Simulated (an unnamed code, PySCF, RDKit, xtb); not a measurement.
**Isomers of C4H6O2S2, a sample narrowed down**

A sample of isomers of C4H6O2S2 is drawn. Aim: find which of them has the lowest free energy at 298.15 K, then its properties. The sample is small against all isomers, and the most stable one of this formula need not be in it.

The funnel: GFN2-xTB relaxations, single points with a density functional, relaxations at PBE-D3(BJ)/def2-SVP, harmonic vibrations (at GFN2-xTB), and a last energy at a higher level. All values are calculated.

## Step 1: Candidates

Isomers were taken from a list of plausible structures; this is a sample, not all of them. That gives 6 candidates.

```csv
label,SMILES,spin
c112,CSCC(=S)OC=O,singlet
c203,C[S@@](=O)[C@@H]1CC(=S)O1,singlet
c259,C=C(OC=O)SSC,singlet
c527,CS[C@@H]1C(=O)C[S@@]1=O,singlet
c582,O=C[C@@H]1OCCSS1,singlet
c633,COC(=C=S)[S@](C)=O,singlet
```

Candidates are built by distance geometry, with a force field where one applies, in up to four conformers (letters a to d).

## Step 2: Search with GFN2-xTB

All 20 starts are relaxed the same way. One of them, c259a (taken from a list of plausible isomers, embedded by distance geometry and MMFF94), in full:

start.xyz reads:

```xyz
14
c259a
C     -0.106347     3.652575    -2.350079
C     -0.455851     2.897235    -1.275691
C      1.241799     3.129990     0.242499
C      0.587259    -0.596714    -1.493986
O     -0.100579     3.202008     0.021359
O      2.105407     2.768595    -0.475300
S     -1.527732     1.562744    -1.534490
S     -0.672662     0.133970    -0.399073
H      0.567957     4.535387    -2.164315
H     -0.411138     3.495668    -3.319015
H      1.331690     3.397473     1.326455
H      1.262205     0.268997    -1.778100
H      1.098169    -1.344581    -1.007635
H      0.126916    -0.920004    -2.411106
```

Started as:

```console
xtb start.xyz --gfn 2 --opt
```

Log (excerpt; [...] marks lines left out):

```text
* xtb version 6.7.1
[...]
          :  # basis functions                  50          :
[...]
          :  # electrons                        46          :
[...]
          :  Hamiltonian                  GFN2-xTB          :
[...]
          :  net charge                          0          :
          :  unpaired electrons                  0          :
[...]
   *** convergence criteria satisfied after 13 iterations ***
[...]
   *** GEOMETRY OPTIMIZATION CONVERGED AFTER 25 ITERATIONS ***
[...]
   *** convergence criteria satisfied after 3 iterations ***
[...]
         ::                     SUMMARY                     ::
         :::::::::::::::::::::::::::::::::::::::::::::::::::::
         :: total energy             -26.226954704124 Eh    ::
         :: gradient norm              0.000440475342 Eh/a0 ::
         :: HOMO-LUMO gap              3.326050462116 eV    ::
         ::.................................................::
         :: SCC energy               -26.471309629167 Eh    ::
         :: -> isotropic ES            0.039880397032 Eh    ::
         :: -> anisotropic ES          0.001128783521 Eh    ::
         :: -> anisotropic XC          0.010367633644 Eh    ::
         :: -> dispersion             -0.013019573195 Eh    ::
         :: repulsion energy           0.244354925043 Eh    ::
         :: add. restraining           0.000000000000 Eh    ::
         :: total charge               0.000000000000 e     ::
         :::::::::::::::::::::::::::::::::::::::::::::::::::::
[...]
        23        2.0000           -0.3900852             -10.6148 (HOMO)
        24                         -0.2678551              -7.2887 (LUMO)
[...]
          | TOTAL ENERGY              -26.226954704124 Eh   |
          | GRADIENT NORM               0.000440475342 Eh/α |
          | HOMO-LUMO GAP               3.326050462116 eV   |
           -------------------------------------------------
[...]
```

## Step 3: The minima found

20 of the 20 relaxations converged; 1 ended on a minimum already found. 19 distinct structures remain:

```csv
label,start,SMILES after,spin,energy (kcal/mol)
c582a,drawn,O=C[C@@H]1OCCSS1,singlet,0.0
c582b,drawn,O=C[C@@H]1OCCSS1,singlet,1.5
c582d,drawn,O=C[C@@H]1OCCSS1,singlet,1.6
c259a,drawn,C=C(OC=O)SSC,singlet,2.2
c259c,drawn,C=C(OC=O)SSC,singlet,2.3
c259b,drawn,C=C(OC=O)SSC,singlet,2.8
c259d,drawn,C=C(OC=O)SSC,singlet,2.8
c582c,drawn,O=C[C@@H]1OCCSS1,singlet,3.3
c112b,drawn,CSCC(=S)OC=O,singlet,9.0
c112a,drawn,CSCC(=S)OC=O,singlet,10.8
c112d,drawn,CSCC(=S)OC=O,singlet,11.0
c527c,drawn,CS[C@@H]1C(=O)C[S@@]1=O,singlet,21.7
c527a,drawn,CS[C@@H]1C(=O)C[S@@]1=O,singlet,23.6
c527b,drawn,CS[C@@H]1C(=O)C[S@@]1=O,singlet,25.3
c203a,drawn,C[S@@](=O)[C@@H]1CC(=S)O1,singlet,28.1
c633c,drawn,COC(=C=S)[S@](C)=O,singlet,45.9
c633a,drawn,COC(=C=S)[S@](C)=O,singlet,46.4
c633b,drawn,COC(=C=S)[S@](C)=O,singlet,46.6
c633d,drawn,COC(=C=S)[S@](C)=O,singlet,46.7
```

## Step 4: Single points on the low minima

A choice of the minima (the low ones first, few conformers of a pattern, up to a cap) and the lowest that fell apart get a single point at r2SCAN-D4/def2-SVP on the tight-binding geometry, and one at HF/STO-3G for comparison. The lowest singlets are also tried as triplets at the same geometry (label ending in t). Within 30 kcal/mol but not screened, among others: c582d, c259b, c259d, c582c, c112d, c527b. The first, c582a:

input.yaml reads:

```yaml
crystal:
  periodic: [false, false, false]
  atoms:
    - {symbol: C, position_ang: [0.988115, 1.671881, 0.584113]}
    - {symbol: C, position_ang: [-0.180960, 0.972559, -0.052137]}
    - {symbol: C, position_ang: [-2.051549, -0.390738, 0.429401]}
    - {symbol: C, position_ang: [-1.845615, -1.493148, -0.602974]}
    - {symbol: O, position_ang: [1.423238, 2.725818, 0.225525]}
    - {symbol: O, position_ang: [-0.844713, 0.196531, 0.880110]}
    - {symbol: S, position_ang: [-1.178091, -0.774598, -2.152866]}
    - {symbol: S, position_ang: [0.587404, -0.113901, -1.379571]}
    - {symbol: H, position_ang: [1.426354, 1.085508, 1.408937]}
    - {symbol: H, position_ang: [-0.841112, 1.669582, -0.585373]}
    - {symbol: H, position_ang: [-2.710762, 0.383576, 0.010239]}
    - {symbol: H, position_ang: [-2.512017, -0.805976, 1.329564]}
    - {symbol: H, position_ang: [-1.143683, -2.246255, -0.247519]}
    - {symbol: H, position_ang: [-2.795988, -1.951966, -0.862690]}
basis:
  gaussian:
    orbitals: def2-SVP
hamiltonian:
  xc: r2scan
  dispersion: d4
scf:
  lower_state_search: off
```

Started as:

```console
dft run input.yaml --threads 4 --pin off --max-ram 7830MiB --events-out events.jsonl --progress --plain --runs-dir runs
```

Log (excerpt; [...] marks lines left out):

```text
Warning: RAYON_NUM_THREADS=4 ignored (pool sized by the plan → 4); use --threads N
Functional definition: r2SCAN
  name "r2SCAN"
[...]
1676 factors; their error is unknown
[...]
mean field -29990.66673420 eV, -1102.1366740778 hartree, gradient 7.6e-6 eV, S^2 0.000000; 0 other end points of the search recorded, 0 dependent functions left out
reference -29990.66674365 eV, -1102.1366744252 hartree; 39, 39 occupied and 111, 111 virtual orbitals, 1676 factors
Total energy: -29990.78157687 eV, -1102.1408944682 hartree
Checks for a lower state left out: stability, starts, cluster_reference, orbital_swaps, neighbouring_geometries, increment
```

Run time: 2.8 s. Hardware: 4 threads of Arm Neoverse V1, shared host; peak memory 0.21 GiB.

Relative energies in kcal/mol, each column from its lowest structure that stays in one piece:

```csv
label,SMILES,spin,GFN2-xTB,HF/STO-3G,r2SCAN-D4/def2-SVP
c112b,CSCC(=S)OC=O,singlet,9.0,28.8,0.0
c112a,CSCC(=S)OC=O,singlet,10.8,28.1,1.1
c259a,C=C(OC=O)SSC,singlet,2.2,26.3,3.5
c259c,C=C(OC=O)SSC,singlet,2.3,25.9,5.6
c582a,O=C[C@@H]1OCCSS1,singlet,0.0,0.0,7.3
c582b,O=C[C@@H]1OCCSS1,singlet,1.5,1.2,8.6
c527c,CS[C@@H]1C(=O)C[S@@]1=O,singlet,21.7,117.3,36.0
c527a,CS[C@@H]1C(=O)C[S@@]1=O,singlet,23.6,116.4,37.9
c203a,C[S@@](=O)[C@@H]1CC(=S)O1,singlet,28.1,127.5,46.3
c112bt,CSCC(=S)OC=O,triplet,–,–,50.9
c259at,C=C(OC=O)SSC,triplet,–,–,90.6
```

Measured from c112b, GFN2-xTB misplaces c203a by 27 kcal/mol against r2SCAN-D4/def2-SVP, so minima dropped on its energies alone could hide the lowest isomer.

## Step 5: Refinement at PBE-D3(BJ)/def2-SVP

3 candidates are relaxed at PBE-D3(BJ)/def2-SVP (chosen among the lowest in one piece, one conformer a pattern). The first, c112b:

input.yaml reads:

```yaml
crystal:
  periodic: [false, false, false]
  atoms:
    - {symbol: C, position_ang: [2.675800, 0.427183, 0.265104]}
    - {symbol: C, position_ang: [0.050060, -0.164736, -0.489225]}
    - {symbol: C, position_ang: [-0.430164, 1.217866, -0.285941]}
    - {symbol: C, position_ang: [-2.299588, 0.659331, 1.124527]}
    - {symbol: O, position_ang: [-1.356716, 1.499709, 0.681680]}
    - {symbol: O, position_ang: [-2.548598, -0.436197, 0.730474]}
    - {symbol: S, position_ang: [1.232931, -0.466732, 0.892435]}
    - {symbol: S, position_ang: [0.222777, 2.498205, -1.049241]}
    - {symbol: H, position_ang: [3.409184, 0.427757, 1.064430]}
    - {symbol: H, position_ang: [2.395673, 1.449685, 0.017141]}
    - {symbol: H, position_ang: [3.070444, -0.085044, -0.608023]}
    - {symbol: H, position_ang: [0.584829, -0.263966, -1.431098]}
    - {symbol: H, position_ang: [-0.729907, -0.917358, -0.390198]}
    - {symbol: H, position_ang: [-2.849669, 1.180787, 1.923795]}
basis:
  gaussian:
    orbitals: def2-SVP
hamiltonian:
  xc: pbe
  dispersion: d3bj
scf:
  lower_state_search: off
relax:
  f_tol: 0.006
```

Started as:

```console
dft run input.yaml --threads 4 --pin off --max-ram 7830MiB --events-out events.jsonl --progress --plain --runs-dir runs
```

Log:

```text
Warning: RAYON_NUM_THREADS=4 ignored (pool sized by the plan → 4); use --threads N
The last accepted step is kept in runs//last_step.txt (removed where the run ends without a failure and the disk answers)
Functional definition: PBE
  name "PBE"
  parameter kappa = 0.804
  parameter beta = 0.06672455060314922
  exchange = pbe_x(kappa = kappa, mu = beta*pi^2/3)
  correlation = pbe_c(beta = beta)
these checks for a lower state are left out or cut short: stability, starts, cluster_reference, orbital_swaps, neighbouring_geometries, increment
1676 factors; their error is unknown
mean field evaluation 1: about -29965.4239 eV, gradient 7.5e1 eV
mean field evaluation 2: about -29933.3916 eV, gradient 1.4e2 eV
mean field evaluation 4: about -29977.7573 eV, gradient 1.3e1 eV
mean field evaluation 8: about -29978.1418 eV, gradient 2.3e-1 eV
mean field evaluation 16: about -29978.0503 eV, gradient 1.4e-3 eV
mean field -29978.05034147 eV, -1101.6730301965 hartree, gradient 3.6e-6 eV, S^2 0.000000; 0 other end points of the search recorded, 0 dependent functions left out
the calculation of the forces begins
reference -29978.05037568 eV, -1101.6730314540 hartree; 39, 39 occupied and 111, 111 virtual orbitals, 1676 factors
relax step   1: F+E_penalty+E_count = -29978.48297421 eV  Δ(F+E_penalty+E_count) = +0.000e0 eV  max|allowed force component| = 1.439e0 eV/Å  Δτ_max = 0.0000 Å  (21 SCF iters, accepted)
these checks for a lower state are left out or cut short: stability, starts, cluster_reference, orbital_swaps, neighbouring_geometries, increment
1676 factors; their error is unknown
mean field -29978.16341618 eV, -1101.6771856158 hartree, gradient 2.0e-6 eV, S^2 0.000000; 0 other end points of the search recorded, 0 dependent functions left out
the calculation of the forces begins
reference -29978.16345076 eV, -1101.6771868863 hartree; 39, 39 occupied and 111, 111 virtual orbitals, 1676 factors
relax step   2: F+E_penalty+E_count = -29978.58960641 eV  Δ(F+E_penalty+E_count) = -1.066e-1 eV  max|allowed force component| = 4.042e-1 eV/Å  Δτ_max = 0.1080 Å  (21 SCF iters, accepted)
these checks for a lower state are left out or cut short: stability, starts, cluster_reference, orbital_swaps, neighbouring_geometries, increment
1676 factors; their error is unknown
mean field evaluation 32: about -29978.1123 eV, gradient 6.2e0 eV
mean field -29978.15799132 eV, -1101.6769862556 hartree, gradient 2.4e-6 eV, S^2 0.000000; 0 other end points of the search recorded, 0 dependent functions left out
the calculation of the forces begins
reference -29978.15802595 eV, -1101.6769875284 hartree; 39, 39 occupied and 111, 111 virtual orbitals, 1676 factors
relax step   3: F+E_penalty+E_count = -29978.58228092 eV  Δ(F+E_penalty+E_count) = +7.325e-3 eV  max|allowed force component| = 7.079e-1 eV/Å  Δτ_max = 0.0700 Å  (21 SCF iters, rejected (line search))
[... from here on, the SCF cycles and remarks between the steps are left out ...]
relax step   4: F+E_penalty+E_count = -29978.60640601 eV  Δ(F+E_penalty+E_count) = -1.680e-2 eV  max|allowed force component| = 2.948e-1 eV/Å  Δτ_max = 0.0337 Å  (23 SCF iters, accepted)
relax step   5: F+E_penalty+E_count = -29978.61114818 eV  Δ(F+E_penalty+E_count) = -4.742e-3 eV  max|allowed force component| = 6.628e-2 eV/Å  Δτ_max = 0.0752 Å  (22 SCF iters, accepted)
relax step   6: F+E_penalty+E_count = -29978.61391553 eV  Δ(F+E_penalty+E_count) = -2.767e-3 eV  max|allowed force component| = 1.108e-1 eV/Å  Δτ_max = 0.0820 Å  (23 SCF iters, accepted)
relax step   7: F+E_penalty+E_count = -29978.61615215 eV  Δ(F+E_penalty+E_count) = -2.237e-3 eV  max|allowed force component| = 1.408e-1 eV/Å  Δτ_max = 0.0810 Å  (22 SCF iters, accepted)
relax step   8: F+E_penalty+E_count = -29978.61770288 eV  Δ(F+E_penalty+E_count) = -1.551e-3 eV  max|allowed force component| = 7.814e-2 eV/Å  Δτ_max = 0.0763 Å  (22 SCF iters, accepted)
relax step   9: F+E_penalty+E_count = -29978.61776553 eV  Δ(F+E_penalty+E_count) = -6.265e-5 eV  max|allowed force component| = 1.000e-1 eV/Å  Δτ_max = 0.0606 Å  (23 SCF iters, accepted)
relax step  10: F+E_penalty+E_count = -29978.61872656 eV  Δ(F+E_penalty+E_count) = -9.610e-4 eV  max|allowed force component| = 7.051e-2 eV/Å  Δτ_max = 0.0673 Å  (22 SCF iters, accepted)
relax step  11: F+E_penalty+E_count = -29978.61923778 eV  Δ(F+E_penalty+E_count) = -5.112e-4 eV  max|allowed force component| = 3.233e-2 eV/Å  Δτ_max = 0.0278 Å  (23 SCF iters, accepted)
relax step  12: F+E_penalty+E_count = -29978.61934147 eV  Δ(F+E_penalty+E_count) = -1.037e-4 eV  max|allowed force component| = 1.235e-2 eV/Å  Δτ_max = 0.0054 Å  (15 SCF iters, accepted)
relax step  13: F+E_penalty+E_count = -29978.61937802 eV  Δ(F+E_penalty+E_count) = -3.655e-5 eV  max|allowed force component| = 9.320e-3 eV/Å  Δτ_max = 0.0093 Å  (25 SCF iters, accepted)
relax step  14: F+E_penalty+E_count = -29978.61939756 eV  Δ(F+E_penalty+E_count) = -1.953e-5 eV  max|allowed force component| = 1.020e-2 eV/Å  Δτ_max = 0.0115 Å  (24 SCF iters, accepted)
relax step  15: F+E_penalty+E_count = -29978.61940780 eV  Δ(F+E_penalty+E_count) = -1.024e-5 eV  max|allowed force component| = 1.065e-2 eV/Å  Δτ_max = 0.0064 Å  (14 SCF iters, accepted)
relax step  16: F+E_penalty+E_count = -29978.61941889 eV  Δ(F+E_penalty+E_count) = -1.110e-5 eV  max|allowed force component| = 1.278e-2 eV/Å  Δτ_max = 0.0137 Å  (24 SCF iters, accepted)
relax step  17: F+E_penalty+E_count = -29978.61940695 eV  Δ(F+E_penalty+E_count) = +1.194e-5 eV  max|allowed force component| = 1.539e-2 eV/Å  Δτ_max = 0.0124 Å  (24 SCF iters, rejected (line search))
these checks for a lower state are left out or cut short: stability, starts, cluster_reference, orbital_swaps, neighbouring_geometries, increment
1676 factors; their error is unknown
mean field -29978.19155598 eV, -1101.6782197343 hartree, gradient 1.3e-6 eV, S^2 0.000000; 0 other end points of the search recorded, 0 dependent functions left out
the calculation of the forces begins
reference -29978.19159108 eV, -1101.6782210242 hartree; 39, 39 occupied and 111, 111 virtual orbitals, 1676 factors
relax step  18: F+E_penalty+E_count = -29978.61943307 eV  Δ(F+E_penalty+E_count) = -1.418e-5 eV  max|allowed force component| = 4.849e-3 eV/Å  Δτ_max = 0.0051 Å  (25 SCF iters, accepted)
Total energy: -29978.61946817 eV, -1101.6939452172 hartree
Atom 0 at     2.537194     0.443892     0.448906 Å, force    -0.002053    -0.001086    -0.000063 eV/Å
Atom 1 at     0.031800    -0.194349    -0.644122 Å, force    -0.001610     0.002768    -0.000482 eV/Å
Atom 2 at    -0.451587     1.224407    -0.521634 Å, force    -0.001795    -0.002676     0.004849 eV/Å
Atom 3 at    -2.069438     0.672945     1.242224 Å, force     0.000987     0.000699     0.002887 eV/Å
Atom 4 at    -1.249623     1.549149     0.562019 Å, force     0.002318     0.000041    -0.002415 eV/Å
Atom 5 at    -2.400899    -0.431080     0.898780 Å, force    -0.000117     0.001109    -0.001180 eV/Å
Atom 6 at     1.108454    -0.632914     0.779528 Å, force     0.002179     0.000808     0.000252 eV/Å
Atom 7 at     0.032228     2.442407    -1.500608 Å, force     0.000077     0.000713    -0.001723 eV/Å
Atom 8 at     3.247845     0.270704     1.279918 Å, force     0.000474     0.000012    -0.000379 eV/Å
Atom 9 at     2.255036     1.515819     0.436403 Å, force     0.000852    -0.000499    -0.000169 eV/Å
Atom 10 at     3.028349     0.177901    -0.508406 Å, force    -0.000513     0.000957     0.001182 eV/Å
Atom 11 at     0.580323    -0.305593    -1.597677 Å, force     0.000540    -0.000411    -0.000696 eV/Å
Atom 12 at    -0.810538    -0.910995    -0.593183 Å, force    -0.000676    -0.000900     0.000079 eV/Å
Atom 13 at    -2.412089     1.204196     2.163713 Å, force    -0.000663    -0.001533    -0.002142 eV/Å
Dipole moment:     0.194681     0.005423     0.145145 e Å
Checks for a lower state left out: stability, starts, cluster_reference, orbital_swaps, neighbouring_geometries, increment
```

Wall time 30 s (4 threads of Arm Neoverse V1, shared host); peak memory 0.21 GiB.

Energy change by step (eV): 0.0000, -0.1066, -0.0993, -0.1234, -0.1282, -0.1309, -0.1332, -0.1347, -0.1348, -0.1358, -0.1363, -0.1364, -0.1364, -0.1364, -0.1364, -0.1364, -0.1364, -0.1365.

After the run. Bond lengths: C2–C3 1.504 Å, C3–O5 1.384 Å, C4–O5 1.379 Å, C4–O6 1.203 Å, C1–S7 1.819 Å, C2–S7 1.838 Å, C3–S8 1.636 Å, C1–H9 1.107 Å, C1–H10 1.109 Å, C1–H11 1.108 Å, C2–H12 1.106 Å, C2–H13 1.107 Å, C4–H14 1.117 Å. Some angles: C2–C3–O5 118.1°, C2–C3–S8 124.0°, O5–C3–S8 117.7°, C3–C2–S7 110.5°, C3–O5–C4 125.4°, O5–C4–O6 127.3°, C1–S7–C2 100.3°, C3–C2–H12 108.9°, C3–C2–H13 111.2°, S7–C2–H12 110.7°.

## Step 6: Ranking at PBE-D3(BJ)/def2-SVP

```csv
label,spin,r2SCAN-D4/def2-SVP (kcal/mol),"PBE-D3(BJ)/def2-SVP, relaxed (kcal/mol)",time
c112b,singlet,0.0,0.0,30 s
c259a,singlet,3.5,3.2,27 s
c582a,singlet,7.3,7.3,61 s
```

c112b: Bond lengths: C2–C3 1.504 Å, C3–O5 1.384 Å, C4–O5 1.379 Å, C4–O6 1.203 Å, C1–S7 1.819 Å, C2–S7 1.838 Å, C3–S8 1.636 Å, C1–H9 1.107 Å, C1–H10 1.109 Å, C1–H11 1.108 Å, C2–H12 1.106 Å, C2–H13 1.107 Å, C4–H14 1.117 Å. Some angles: C2–C3–O5 118.1°, C2–C3–S8 124.0°, O5–C3–S8 117.7°, C3–C2–S7 110.5°, C3–O5–C4 125.4°, O5–C4–O6 127.3°, C1–S7–C2 100.3°, C3–C2–H12 108.9°, C3–C2–H13 111.2°, S7–C2–H12 110.7°.

c259a: Bond lengths: C1–C2 1.344 Å, C2–O5 1.388 Å, C3–O5 1.372 Å, C3–O6 1.205 Å, C2–S7 1.789 Å, C4–S8 1.826 Å, S7–S8 2.082 Å, C1–H9 1.100 Å, C1–H10 1.098 Å, C3–H11 1.118 Å, C4–H12 1.107 Å, C4–H13 1.109 Å, C4–H14 1.106 Å. Some angles: C1–C2–O5 122.6°, C1–C2–S7 121.9°, O5–C2–S7 115.3°, C2–O5–C3 118.2°, O5–C3–O6 126.5°, C2–S7–S8 103.3°, C4–S8–S7 102.6°, C2–C1–H9 120.4°, C2–C1–H10 120.3°, O5–C3–H11 107.2°.

c582a: Bond lengths: C1–C2 1.529 Å, C3–C4 1.527 Å, C1–O5 1.210 Å, C2–O6 1.398 Å, C3–O6 1.425 Å, C4–S7 1.836 Å, C2–S8 1.858 Å, S7–S8 2.102 Å, C1–H9 1.131 Å, C2–H10 1.121 Å, C3–H11 1.117 Å, C3–H12 1.110 Å, C4–H13 1.109 Å, C4–H14 1.110 Å. Some angles: C1–C2–O6 107.4°, C1–C2–S8 108.8°, O6–C2–S8 114.5°, C2–C1–O5 124.2°, C3–C4–S7 111.8°, C4–C3–O6 113.5°, C2–O6–C3 115.5°, C4–S7–S8 97.8°, C2–S8–S7 95.0°, C1–C2–H10 108.9°.

(Part 1 of 3 ends here.)
